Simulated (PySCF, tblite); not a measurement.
# C₃H₉B₂N: geometry, infrared bands and NMR shifts

What infrared bands and NMR shifts should C₃H₉B₂N (`C=CBCBN`) show?

The runs use tblite 0.8.0 and PySCF 2.14.0, with density-fitted response routines of our own; the level of theory stands in each step. All values are computed, except where a source is named. Atoms count from 0, in the outputs and in this text.

## (1) The molecule as given

15 atoms, charge 0, multiplicity 1; geometry from: force field or distance geometry start.

Bonds of the start (Å): C0–C1 1.32, C1–B2 1.59, B2–C3 1.58, C3–B4 1.58, B4–N5 1.52, C0–H6 1.09, C0–H7 1.08, C1–H8 1.08, B2–H9 1.18, C3–H10 1.12, C3–H11 1.12, B4–H12 1.18, N5–H13 1.05, N5–H14 1.04.

## (2) Relaxing the molecule with GFN2-xTB

The job: settings as JSON, then the geometry in Å.

```
{"job": {"kind": "relax", "xc": "GFN2-xTB", "basis": "xTB"}, "charge": 0, "multiplicity": 1}
C     -2.662500     1.350200     0.114400
C     -1.758300     0.414000    -0.113800
B     -0.554600     0.172500     0.897600
C      0.505000    -0.964400     0.622100
B      1.412200    -0.607500    -0.615200
N      2.907200    -0.415500    -0.453600
H     -2.626100     1.995700     0.988800
H     -3.476300     1.497400    -0.587300
H     -1.821600    -0.215600    -0.989700
H     -0.491300     0.820200     1.886500
H      1.145100    -1.081800     1.527700
H     -0.019800    -1.936500     0.446200
H      0.917400    -0.484000    -1.681900
H      3.141800     0.544600    -0.797300
H      3.377500    -1.081100    -1.093800
```

On the command line:

```
$ OMP_NUM_THREADS=1 python probes_run.py task.json out
```

The driver reads the jobs from task.json and runs them one after another.

Output:

```text
step      E/eV     max force
  0    -444.31126    1.743
  1    -444.40701    0.861
  2    -444.43909    0.458
  3    -444.45426    0.416
  4    -444.46395    0.190
  5    -444.46712    0.196
  6    -444.47134    0.180
  7    -444.47473    0.205
  8    -444.47737    0.116
  9    -444.47912    0.127
 10    -444.48090    0.124
 11    -444.48288    0.172
 12    -444.48465    0.128
 13    -444.48586    0.098
 14    -444.48699    0.124
 15    -444.48870    0.145
 16    -444.49163    0.207
 17    -444.49710    0.256
 18    -444.50778    0.519
 19    -444.52427    0.951
 20    -444.57040    1.170
 21    -444.69819    1.518
 22    -444.63979    3.017
 23    -444.85446    2.288
 24    -444.99441    1.031
 25    -445.10410    1.534
 26    -445.19877    1.669
 27    -445.24739    0.666
 28    -445.28980    0.527
 29    -445.32165    0.787
 30    -445.34896    1.362
 31    -445.38298    0.483
 32    -445.40685    0.350
 33    -445.42114    0.244
 34    -445.43053    0.241
 35    -445.44480    0.320
 36    -445.45418    0.310
 37    -445.46166    0.266
 38    -445.46697    0.265
 39    -445.47230    0.240
 40    -445.47793    0.203
 41    -445.48362    0.146
 42    -445.48624    0.116
 43    -445.48889    0.151
 44    -445.49169    0.145
 45    -445.49463    0.120
 46    -445.49690    0.114
 47    -445.49851    0.107
 48    -445.49974    0.112
 49    -445.50077    0.085
 50    -445.50142    0.044
 51    -445.50175    0.038
 52    -445.50202    0.047
 53    -445.50238    0.055
 54    -445.50280    0.052
 55    -445.50318    0.039
 56    -445.50345    0.035
 57    -445.50366    0.040
 58    -445.50389    0.040
 59    -445.50414    0.037
 60    -445.50436    0.035
 61    -445.50455    0.033
 62    -445.50474    0.035
 63    -445.50495    0.041
 64    -445.50524    0.043
 65    -445.50556    0.045
 66    -445.50584    0.047
 67    -445.50602    0.041
 68    -445.50616    0.028
 69    -445.50629    0.025
 70    -445.50641    0.025
 71    -445.50652    0.031
 72    -445.50664    0.034
 73    -445.50682    0.036
 74    -445.50708    0.038
 75    -445.50737    0.036
 76    -445.50759    0.033
 77    -445.50773    0.032
 78    -445.50785    0.030
 79    -445.50800    0.034
 80    -445.50814    0.029
 81    -445.50823    0.020
 82    -445.50829    0.020
 83    -445.50837    0.020
 84    -445.50847    0.025
 85    -445.50859    0.026
 86    -445.50870    0.029
 87    -445.50880    0.032
 88    -445.50895    0.034
 89    -445.50917    0.037
 90    -445.50949    0.040
 91    -445.50983    0.049
 92    -445.51013    0.049
 93    -445.51039    0.037
 94    -445.51066    0.046
 95    -445.51092    0.044
 96    -445.51110    0.031
 97    -445.51117    0.026
 98    -445.51124    0.021
 99    -445.51128    0.015
100    -445.51132    0.009
```

Relaxation path: (not every step is listed)

```
step  energy from step 0 (eV)  largest force (eV/Å)
   0                   0.0000                1.7428
   1                  -0.0958                0.8605
   2                  -0.1278                0.4584
   3                  -0.1430                0.4156
   4                  -0.1527                0.1900
   5                  -0.1559                0.1965
   6                  -0.1601                0.1802
   7                  -0.1635                0.2055
   8                  -0.1661                0.1158
  16                  -0.1804                0.2070
  24                  -0.6832                1.0311
  32                  -1.0956                0.3496
  40                  -1.1667                0.2027
  48                  -1.1885                0.1121
  56                  -1.1922                0.0352
  64                  -1.1940                0.0426
  72                  -1.1954                0.0342
  80                  -1.1969                0.0291
  88                  -1.1977                0.0345
  95                  -1.1997                0.0442
  96                  -1.1998                0.0315
  97                  -1.1999                0.0260
  98                  -1.2000                0.0209
  99                  -1.2000                0.0152
 100                  -1.2001                0.0091
```

Distances of close pairs at the start and the end, largest changes first:

```csv
bond,before (Å),after (Å),change (Å)
B4–N5,1.516,1.381,-0.134
N5–H13,1.046,1.007,-0.040
C1–B2,1.591,1.552,-0.039
N5–H14,1.036,1.006,-0.030
C3–H11,1.119,1.089,-0.029
C3–H10,1.115,1.090,-0.025
C3–B4,1.575,1.597,+0.022
B2–C3,1.578,1.565,-0.014
```

The end geometry stands in the next job.

## (3) Harmonic vibrations with GFN2-xTB

The job: settings as JSON, then the geometry in Å.

```
{"job": {"kind": "ir", "xc": "GFN2-xTB", "basis": "xTB"}, "charge": 0, "multiplicity": 1}
C     -2.666226     1.343102     0.172805
C     -1.763805     0.388744    -0.048770
B     -0.400308     0.284045     0.684498
C      0.472603    -1.006033     0.537881
B      1.412165    -0.787773    -0.735398
N      2.688259    -0.288862    -0.558882
H     -2.486685     2.129952     0.888803
H     -3.620828     1.381550    -0.332077
H     -2.024990    -0.374245    -0.776116
H     -0.020381     1.194454     1.323498
H      1.096177    -1.180002     1.414812
H     -0.138712    -1.891849     0.369026
H      1.051956    -1.033382    -1.824419
H      3.058341    -0.035390     0.342449
H      3.338020    -0.116321    -1.307368
```

Output:

```text
mode    cm-1     km/mol
  1      38.6      4.31
  2      60.8      2.06
  3      68.2      1.40
  4     195.3      2.06
  5     239.0      0.34
  6     350.3      1.52
  7     401.9      0.27
  8     484.3      2.45
  9     535.1      8.61
 10     612.1    200.20
 11     722.9     74.94
 12     773.8      3.83
 13     816.1     25.48
 14     828.5     18.20
 15     860.6     24.41
 16     920.4      9.12
 17     927.6     14.50
 18     999.6     67.73
 19    1040.6      9.04
 20    1047.4      8.48
 21    1082.1     12.85
 22    1091.4    124.68
 23    1107.0    267.21
 24    1175.7    215.50
 25    1304.1     23.24
 26    1361.4    214.98
 27    1419.2      8.88
 28    1488.5      2.72
 29    1543.7    113.06
 30    1647.4     48.09
 31    2589.7    155.91
 32    2608.8    166.66
 33    2985.9     65.80
 34    2993.4     36.48
 35    3015.7     62.46
 36    3064.9     53.97
 37    3094.8     60.42
 38    3478.7      0.54
 39    3515.8      1.99
```

Which atoms move in the most intense modes:

| cm⁻¹ | km/mol | atoms |
| --- | --- | --- |
| 612 | 200.2 | H13 39 %, H14 31 %, N5 22 % |
| 1091 | 124.7 | H12 33 %, B4 19 % |
| 1107 | 267.2 | H10 48 %, C3 20 %, H11 15 % |
| 1176 | 215.5 | B2 47 %, H9 17 %, H10 15 % |
| 1361 | 215.0 | B4 58 %, N5 16 %, H14 10 % |
| 1544 | 113.1 | H13 39 %, H14 37 %, N5 19 % |
| 2590 | 155.9 | H9 92 % |
| 2609 | 166.7 | H12 92 % |

## (4) NMR shieldings: PBE0/pcSseg-1

Same as in step 3 but for these lines:

```diff
@@ -1,2 +1,2 @@
-{"job": {"kind": "ir", "xc": "GFN2-xTB", "basis": "xTB"}, "charge": 0, "multiplicity": 1}
+{"job": {"kind": "nmr", "xc": "PBE0", "basis": "pcSseg-1"}, "charge": 0, "multiplicity": 1}
 C     -2.666226     1.343102     0.172805
```

With the program's defaults for keys left out, this is: GIAO PBE0/pcSseg-1 NMR shielding, non-relativistic, gas phase.

Output:

```text
coarse grid: 12072 points
cycle   1  E = -223.7965281698  dE =  4.621e-01  |g| = 5.076e-01  |ddm| = 3.255e+00
cycle   2  E = -223.7807498191  dE =  1.578e-02  |g| = 5.774e-01  |ddm| = 9.189e-01
cycle   3  E = -223.8637722998  dE = -8.302e-02  |g| = 8.560e-02  |ddm| = 5.222e-01
cycle   4  E = -223.8654185819  dE = -1.646e-03  |g| = 3.342e-02  |ddm| = 8.199e-02
cycle   5  E = -223.8656910038  dE = -2.724e-04  |g| = 9.217e-03  |ddm| = 2.824e-02
cycle   6  E = -223.8657118259  dE = -2.082e-05  |g| = 2.766e-03  |ddm| = 8.868e-03
cycle   7  E = -223.8657135038  dE = -1.678e-06  |g| = 6.166e-04  |ddm| = 2.217e-03
final grid: 115384 points
cycle   8  E = -223.8953840397  dE = -3.298e-05  |g| = 8.290e-03  |ddm| = 2.317e-02
cycle   9  E = -223.8953805940  dE =  3.446e-06  |g| = 9.338e-03  |ddm| = 1.399e-02
cycle  10  E = -223.8954014941  dE = -2.090e-05  |g| = 8.233e-04  |ddm| = 6.933e-03
cycle  11  E = -223.8954016485  dE = -1.544e-07  |g| = 2.211e-04  |ddm| = 6.587e-04
cycle  12  E = -223.8954016586  dE = -1.012e-08  |g| = 6.777e-05  |ddm| = 1.772e-04
cycle  13  E = -223.8954016598  dE = -1.121e-09  |g| = 2.603e-05  |ddm| = 7.568e-05
cycle  14  E = -223.8954016599  dE = -1.648e-10  |g| = 8.425e-06  |ddm| = 2.383e-05
converged SCF energy = -223.8954016599

GIAO shielding tensors (ppm)
atom      isotropic    diamagn.    paramagn.     s11        s22        s33       span
  0 C       34.279     253.101    -218.822    -83.039     27.614    158.262    241.301
  1 C       32.093     258.841    -226.749    -92.403     19.149    169.532    261.935
  2 B       28.011     192.832    -164.820    -40.037      7.706    116.366    156.403
  3 C      147.128     256.108    -108.980     92.448    161.206    187.730     95.282
  4 B       61.830     195.546    -133.717     24.864     43.004    117.621     92.757
  5 N      147.458     316.319    -168.860     47.718    188.386    206.271    158.553
  6 H       25.262      30.993      -5.731     21.893     25.256     28.636      6.743
  7 H       24.963      28.648      -3.685     21.987     24.891     28.011      6.024
  8 H       24.361      33.303      -8.942     19.500     24.761     28.822      9.321
  9 H       24.838      32.502      -7.665     19.175     26.590     28.748      9.574
 10 H       29.800      32.882      -3.082     27.557     28.626     33.216      5.658
 11 H       29.610      32.772      -3.163     26.755     28.927     33.148      6.393
 12 H       26.807      31.201      -4.394     25.851     26.208     28.364      2.513
 13 H       27.449      31.579      -4.130     23.181     25.890     33.278     10.097
 14 H       27.375      29.024      -1.649     22.898     24.004     35.223     12.325
```

Run time: 44 s. Hardware: 1 thread of Intel Xeon at 2.50GHz, shared host; peak memory 0.7 GiB.

The references, computed at this level on geometries of the same kind, shield at (ppm): ¹H TMS 31.72, ¹³C TMS 186.9, ¹⁵N NH3 267.7, ¹¹B BF3·OEt2 100.1. Their shielding less the atom's gives the shift. The references are single molecules in the gas phase, so shifts against H2O, NH3 or PH3 are not on the usual liquid scales. Atoms listed in one row are averaged.

```
   atoms                           environment  σ (ppm)  δ (ppm)  δ scaled to CDCl3
      C1                             alkene CH     32.1    154.8              149.2
      C0                  terminal =CH2 carbon     34.3    152.6              147.1
      C3                 sp3 CH2 bonded to 2 B    147.1     39.8               36.9
      H8              hydrogen on an alkene CH    24.36     7.36               7.04
      H9     hydrogen on a boron bonded to 2 C    24.84     6.88                  –
      H7    hydrogen on a terminal =CH2 carbon    24.96     6.75               6.47
      H6    hydrogen on a terminal =CH2 carbon    25.26     6.46               6.19
     H12    hydrogen on a boron bonded to C, N    26.81     4.91                  –
H13, H14    hydrogen on a nitrogen bonded to B    27.41     4.30                  –
H10, H11  hydrogen on an sp3 CH2 bonded to 2 B    29.70     2.01               2.00
      B2                boron bonded to 2 C, H     28.0     72.1                  –
      B4               boron bonded to C, N, H     61.8     38.2                  –
      N5             nitrogen bonded to B, 2 H    147.5    120.3                  –
```

The scaled column applies a straight-line fit of computed shieldings to shifts measured in CDCl3 (root-mean-square error 0.16 ppm for H, 1.9 ppm for C).

The run also stored atomic charges by several schemes (e):

```csv
atoms,Mulliken,IAO,Hirshfeld,ESP fit
C0,-0.13,-0.24,-0.06,-0.31
C1,-0.40,-0.27,-0.12,-0.27
B2,0.33,0.15,0.15,0.40
C3,-0.62,-0.54,-0.22,-0.63
B4,0.25,0.15,0.14,0.49
N5,-0.43,-0.52,-0.23,-0.92
```

Mayer bond orders: C0–C1 1.93, C1–B2 1.02, B2–C3 1.02, C3–B4 0.95, B4–N5 1.39.

## (5) Results

| quantity | value |
| --- | --- |
| strongest single infrared mode (GFN2-xTB) | 1107 cm⁻¹, 267 km/mol |
| zero-point energy (GFN2-xTB) | 75.0 kcal/mol |
| ¹³C shifts against TMS (PBE0/pcSseg-1) | 154.8, 152.6, 39.8 ppm |
| ¹H shifts against TMS (PBE0/pcSseg-1, means over atoms taken as alike) | 7.36, 6.88, 6.75, 6.46, 4.91, 4.30, 2.01 ppm |
| ¹¹B shifts against BF3·OEt2 (PBE0/pcSseg-1) | 72.1, 38.2 ppm |
| ¹⁵N shifts against NH3 (PBE0/pcSseg-1) | 120.3 ppm |

The optimisation took 100 steps and gained 1.200 eV; among the bonded pairs, B4–N5 changed most, from 1.516 to 1.381 Å. All 39 modes are real, so the xTB geometry is a minimum. The strongest single mode, at 1107 cm⁻¹, is spread over several atoms, H10, C3, H11 among them. Unscaled tight-binding wavenumbers are off by several per cent, some by more. Its intensities can rank the bands wrongly. At PBE0/pcSseg-1: Shielding is most anisotropic at C1 (span 262 ppm, paramagnetic term -227 ppm).
